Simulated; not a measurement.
# Be2ZnO3: the cost of one run

Computed with an electronic-structure code (DFT PBE, scalar-relativistic, plane waves, PAW, unless a step's input says otherwise).

1 further run of the same task is left out (set aside as unsound or not needed). Runs told in other sessions of the task aren't counted.

## (1) The structure to begin with

It takes space group Cmc2_1 (No. 36, orthorhombic). The conventional cell has a = 8.720 Å, b = 5.011 Å, c = 4.634 Å, α = 90.00°, β = 90.00°, γ = 90.00°. Be (site symmetry 1) is surrounded by 4 O at 1.66 to 1.68 Å. Zn (site symmetry m) has 4 O at 1.99 to 2.02 Å in its first shell of neighbours. O (site symmetry 1) is surrounded by 3 Be at 1.66 to 1.68 Å and 1 Zn at 1.99 Å. O (site symmetry m) is surrounded by 2 Be at 1.67 Å and 2 Zn at 2.01 to 2.02 Å.

As a file:

```xyz
12
Lattice="4.3601 -2.5057 0.0000 4.3601 2.5057 0.0000 0.0000 0.0000 4.6341" Properties=species:S:1:pos:R:3 pbc="T T T"
Be    1.5155    0.8024    2.3218
Be    7.2047    0.8024    2.3218
Be    7.2047   -0.8024    0.0048
Be    1.5155   -0.8024    0.0048
Zn    4.3601    0.9026    2.2793
Zn    4.3601   -0.9026    4.5964
O     1.6756    0.7195    3.9886
O     4.3601    1.0830    4.2895
O     7.0445    0.7195    3.9886
O     4.3601   -1.0830    1.9724
O     7.0445   -0.7195    1.6715
O     1.6756   -0.7195    1.6715
```

It is the end of an earlier relaxation with the same method, from a generated guess; it is a trial structure. At a tolerance of 0.02 Å it has space group Cmc2_1 (No. 36); it has 8.44 Å³/atom, an uncorrected energy of -2.27 eV/atom over the elements.

## (2) Bands, states and charges

input.yaml reads:

```yaml
crystal:
  lattice:
    - [4.3600606749, -2.5056693524, 0.0]
    - [4.3600606749, 2.5056693524, 0.0]
    - [0.0, 0.0, 4.6341287649]
  atoms:
    - { symbol: Be, position: [0.0136696751, 0.3339105758, 0.5010259121] }
    - { symbol: Be, position: [0.6660894242, 0.9863303249, 0.5010259121] }
    - { symbol: Be, position: [0.9863303249, 0.6660894242, 0.0010259121] }
    - { symbol: Be, position: [0.3339105758, 0.0136696751, 0.0010259121] }
    - { symbol: Zn, position: [0.3198795116, 0.6801204884, 0.4918515608] }
    - { symbol: Zn, position: [0.6801204884, 0.3198795116, 0.9918515608] }
    - { symbol: O, position: [0.0485866458, 0.3357301014, 0.8606955567] }
    - { symbol: O, position: [0.2838982119, 0.7161017881, 0.9256355015] }
    - { symbol: O, position: [0.6642698986, 0.9514133542, 0.8606955567] }
    - { symbol: O, position: [0.7161017881, 0.2838982119, 0.4256355015] }
    - { symbol: O, position: [0.9514133542, 0.6642698986, 0.3606955567] }
    - { symbol: O, position: [0.3357301014, 0.0485866458, 0.3606955567] }
basis:
  ecutwfc: 420
kpoints:
  mp_grid: { grid: [6, 6, 6] }
  band_path:
    path:
      - [[0.0, 0.0, 0.0], [0.5, 0.5, 0.0], [0.33256623, 0.66743377, 0.0]]
      - [[-0.33256623, 0.33256623, 0.0], [0.0, 0.0, 0.0], [0.0, 0.0, 0.5], [-0.33256623, 0.33256623, 0.5]]
      - [[0.33256623, 0.66743377, 0.5], [0.5, 0.5, 0.5], [0.5, 0.5, 0.0]]
      - [[0.0, 0.0, 0.0], [0.0, 0.5, 0.0], [0.0, 0.5, 0.5], [0.0, 0.0, 0.5], [0.5, 0.5, 0.5]]
    npoints: 10
hamiltonian:
  xc: pbe
scf:
  occupations: { method: gaussian, width: 0.02 }
  n_extra_bands: 30
output:
  forces: true
  stress: true
  eigenvalues: true
  populations: true
  dos: { projected: true, de: 0.02, nscf_kmesh: { grid: [9, 9, 9] } }
  bader: false
  write_density: true
  write_potential: true
  elf: true
  volumetric_format: npy
```

Started as:

```bash
$ dft run input.yaml --threads 1 --pin off --max-ram 2560MiB --backend cpu --events-out ev --progress --plain --runs-dir out
```

What time and memory should one allow on 1 thread of Intel Xeon at 2.50GHz (Skylake/Cascade Lake), shared host?

About 4.3 min, with a peak of 0.74 GiB.
